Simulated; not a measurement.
# Mo4Ru: what a guessed cell relaxes into, part 3 of 3

Aim: relax a trial structure of Mo4Ru and see where it ends.

DFT PBE, scalar-relativistic, plane waves, PAW. The steps go on from the part before.

### Step 4. Spin check on a coarse mesh

File input.yaml:

```yaml
crystal:
  lattice:
    - [5.2419147859, 0.0, 0.0]
    - [-2.6209573929, 4.5396313691, 0.0]
    - [0.0, 0.0, 4.6112490936]
  atoms:
    - { symbol: Mo, position: [0.5, 0.0, 0.0], spin: 1.0 }
    - { symbol: Mo, position: [0.0, 0.5, 0.0], spin: 1.0 }
    - { symbol: Mo, position: [0.5, 0.5, 0.0], spin: 1.0 }
    - { symbol: Mo, position: [0.0, 0.0, 0.0], spin: 1.0 }
    - { symbol: Ru, position: [0.0, 0.0, 0.5], spin: 1.0 }
basis:
  ecutwfc: 420
kpoints:
  mp_grid: { grid: [6, 6, 4] }
hamiltonian:
  xc: pbe
scf:
  occupations: { method: gaussian, width: 0.1 }
  lower_state_search: "off"
output:
  forces: true
  stress: true
  eigenvalues: true
  populations: true
magnetization:
  spin_polarized: true
```

Launch:

```
$ dft run input.yaml --threads 1 --pin off --max-ram 2560MiB --backend cpu --events-out ev --progress --plain --runs-dir out
```

Log, cut to the lines that bear on the results:

```text
[...]
SCF converged after 18 iterations
Magnetization: -0.0000 μB (36.0000 up, 36.0000 down)
Absolute magnetization: 0.0000 μB (∫|ρ↑−ρ↓|, with the PAW one-centre terms)
Spin contamination: 0.0000 ħ² per cell (⟨S²⟩ above its minimum at these occupations)
[...]
       -0.000000      -0.044153       0.000000
        0.000000       0.000000      -0.020523
  P = ⅓ Tr σ = -0.0363 GPa (-0.363 kbar)
--- Band table (eV; the first three rows and the last of 42) ---
[...]
--- Löwdin populations: 5 sites ---
  site symbol       q [e]    m [muB]
     0     Mo     13.9036    -0.0000
     1     Mo     13.9036    -0.0000
     2     Mo     13.9036    -0.0000
     3     Mo     14.0279    -0.0000
     4     Ru     16.0210     0.0000
  spilling = 0.003336 (of n_electrons = 72.000000)
```

It took 48 s on 1 thread of Intel Xeon at 2.50GHz (Skylake/Cascade Lake), shared host; peak memory 0.48 GiB.

By site:

```
atom  Löwdin electrons
 Mo1             13.90
 Mo2             13.90
 Mo3             13.90
 Mo4             14.03
 Ru5             16.02
```

The Löwdin counts miss 0.24 of the 72 electrons, which the atomic orbitals do not span, so they are no charges.

The same cell is solved with trial moments on Mo and Ru. The largest site moment that stays is 0.00 μB and the cell's total 0.00 μB. The workflow keeps spin only above 0.25 μB on a site, so the next run goes without spin.

### Step 5. Final relaxation

The end of the coarse run is made exact in the group found at a tolerance of 0.06 Å and reduced to its primitive cell.

File input.yaml:

```yaml
crystal:
  lattice:
    - [5.2419147859, 0.0, 0.0]
    - [-2.6209573929, 4.5396313691, 0.0]
    - [0.0, 0.0, 4.6112490936]
  atoms:
    - { symbol: Mo, position: [0.5, 0.0, 0.0] }
    - { symbol: Mo, position: [0.0, 0.5, 0.0] }
    - { symbol: Mo, position: [0.5, 0.5, 0.0] }
    - { symbol: Mo, position: [0.0, 0.0, 0.0] }
    - { symbol: Ru, position: [0.0, 0.0, 0.5] }
basis:
  ecutwfc: 420
kpoints:
  mp_grid: { grid: [12, 12, 8] }
hamiltonian:
  xc: pbe
scf:
  occupations: { method: gaussian, width: 0.1 }
output:
  forces: true
  stress: true
  eigenvalues: true
  write_density: true
  write_potential: true
  elf: true
  volumetric_format: npy
relax:
  adjacent_minimum: "off"
  f_tol: 0.01
  max_steps: 80
  cell: { stress_tol: 0.05 }
```

Launch:

```
$ dft run input.yaml --threads 1 --pin off --max-ram 2560MiB --backend cpu --events-out ev --progress --plain --runs-dir out
```

Log, cut to the lines that bear on the results:

```text
Warning: RAYON_NUM_THREADS=1 ignored (pool sized by the plan → 1); use --threads N
[...]
Pseudopotentials: kind: paw
Pseudopotential: Mo, paw, valence charge 14, recommended cutoff 420 eV (normal), Mo.paw
Pseudopotential: Ru, paw, valence charge 16, recommended cutoff 420 eV (normal), Ru.paw
Functional definition: PBE
[...]
Crystal: 5 atoms, lattice volume = 109.731 Å³
[...]
  cell:  # Å, volume = 109.2774 Å³
    - [5.239303648173191, -2.8852980264085838e-11, 0.0]
    - [-2.619651824061608, 4.537370057472898, 0.0]
    - [0.0, 0.0, 4.59676840171801]
  atoms:
    - { symbol: Mo, position: [0.5, 4.0389678347315804e-28, 0.0] }
    - { symbol: Mo, position: [2.7755575615628914e-17, 0.5, 0.0] }
    - { symbol: Mo, position: [0.49999999999999994, 0.4999999999999999, 0.0] }
    - { symbol: Mo, position: [-8.421504241132084e-36, -4.596020991148017e-36, 0.0] }
    - { symbol: Ru, position: [2.121240457414727e-36, 4.242480914869919e-36, 0.49999999999999994] }
```

Wall time 3.5 min (1 thread of Intel Xeon at 2.50GHz (Skylake/Cascade Lake), shared host); peak memory 0.64 GiB.

Relaxation path:

```csv
step,E - E(step 1) (eV/cell),largest force component (eV/Å),pressure (GPa),volume (Å³)
1,0.0000,0.0000,-0.46,109.73
2,-0.0010,0.0000,0.27,109.09
3,-0.0011,0.0000,0.02,109.28
4,-0.0010,0.0000,0.02,109.28
```

Step 1 is the start. Step 4 repeats the geometry before it on a plane-wave basis chosen anew for that cell, so its energy need not be comparable with the rows above.

|  | before | after | change |
| --- | --- | --- | --- |
| a (Å) | 5.242 | 5.239 | 0.0 % |
| b (Å) | 5.242 | 5.239 | 0.0 % |
| c (Å) | 4.611 | 4.597 | -0.3 % |
| volume (Å³/atom) | 21.95 | 21.86 | -0.4 % |
| shortest distance (Å) | 2.306 | 2.298 | -0.3 % |
| space group (0.01 Å) | P6/mmm | P6/mmm | same |

Forces and stress were held to the start's 24 operations: a distortion of lower symmetry was not tested.

Density in a lattice plane of the grid's cell (edges 5.24 and 4.60 Å, at 0.000 of the third edge), which holds Mo and Ru.

Ten even steps from ' ' (0.04 e/Å³) to '@' (10.02 e/Å³):
```
****==::..        ::==******==::        ..::==**
====::..          ..::======::..          ..::==
::....              ..........              ....
                                                
                                                
::::..                                      ..::
**++--..                                  ..--++
@@%%**--..                              ..--**%%
@@@@##--..                              ..--##@@
@@%%**--..                              ..--**%%
**++--..                                  ..--++
::::..                                      ..::
                                                
                                                
::....              ..........              ....
====::..          ..::======::..          ..::==
****==::..        ::==******==::        ..::==**
****++--..      ..--++******++--..      ..--++**
```
Columns run along the first of these edges and rows up along the second, over one cell in 24 and 18 even steps from the bottom left corner. Atoms in the plane (fractional): Mo at (0.50, 0.00), Mo at (1.00, 0.00), Ru at (0.00, 0.50).

ELF in the same plane.

Values, 10 rows by 12 columns:
```
0.72 0.66 0.29 0.29 0.28 0.68 0.73 0.68 0.28 0.29 0.29 0.66
0.41 0.29 0.26 0.36 0.17 0.25 0.41 0.25 0.17 0.36 0.26 0.29
0.41 0.32 0.28 0.37 0.29 0.13 0.10 0.13 0.29 0.37 0.28 0.32
0.63 0.61 0.30 0.22 0.27 0.18 0.13 0.18 0.27 0.22 0.30 0.61
0.20 0.65 0.44 0.19 0.21 0.16 0.12 0.16 0.21 0.19 0.44 0.65
0.63 0.61 0.30 0.22 0.27 0.18 0.13 0.18 0.27 0.22 0.30 0.61
0.41 0.32 0.28 0.37 0.29 0.13 0.10 0.13 0.29 0.37 0.28 0.32
0.41 0.29 0.26 0.36 0.17 0.25 0.41 0.25 0.17 0.36 0.26 0.29
0.72 0.66 0.29 0.29 0.28 0.68 0.73 0.68 0.28 0.29 0.29 0.66
0.25 0.70 0.46 0.28 0.46 0.69 0.30 0.69 0.46 0.28 0.46 0.70
```
Columns run along the first of these edges and rows up along the second, over one cell in 12 and 10 even steps from the bottom left corner. Atoms in the plane (fractional): Mo at (0.50, 0.00), Mo at (1.00, 0.00), Ru at (0.00, 0.50).

Both are smooth fields of the valence electrons: close to the nuclei they are not physical.

### Step 6. Outcome

The summary covers parts 1 to 3. Changes of volume or cell count from the first structure of part 1.

| quantity | value |
| --- | --- |
| symmetry at the end (tolerance 0.05 Å) | space group P6/mmm (No. 191) |
| conventional cell | a = 5.239 Å, b = 5.239 Å, c = 4.597 Å, α = 90.00°, β = 90.00°, γ = 120.00° |
| volume | 21.86 Å³/atom |
| energy over the elements | +1.77 eV/atom |
| gap on the mesh | none (metal) |

The space group P6/mmm (No. 191) is kept, and the volume per atom grows by 7.4 % from the first guess. With a positive formation energy it can't be a ground state. No finished test with a distortion of lower symmetry is shown, so the end may be a saddle point. Other magnetic orders were not searched.
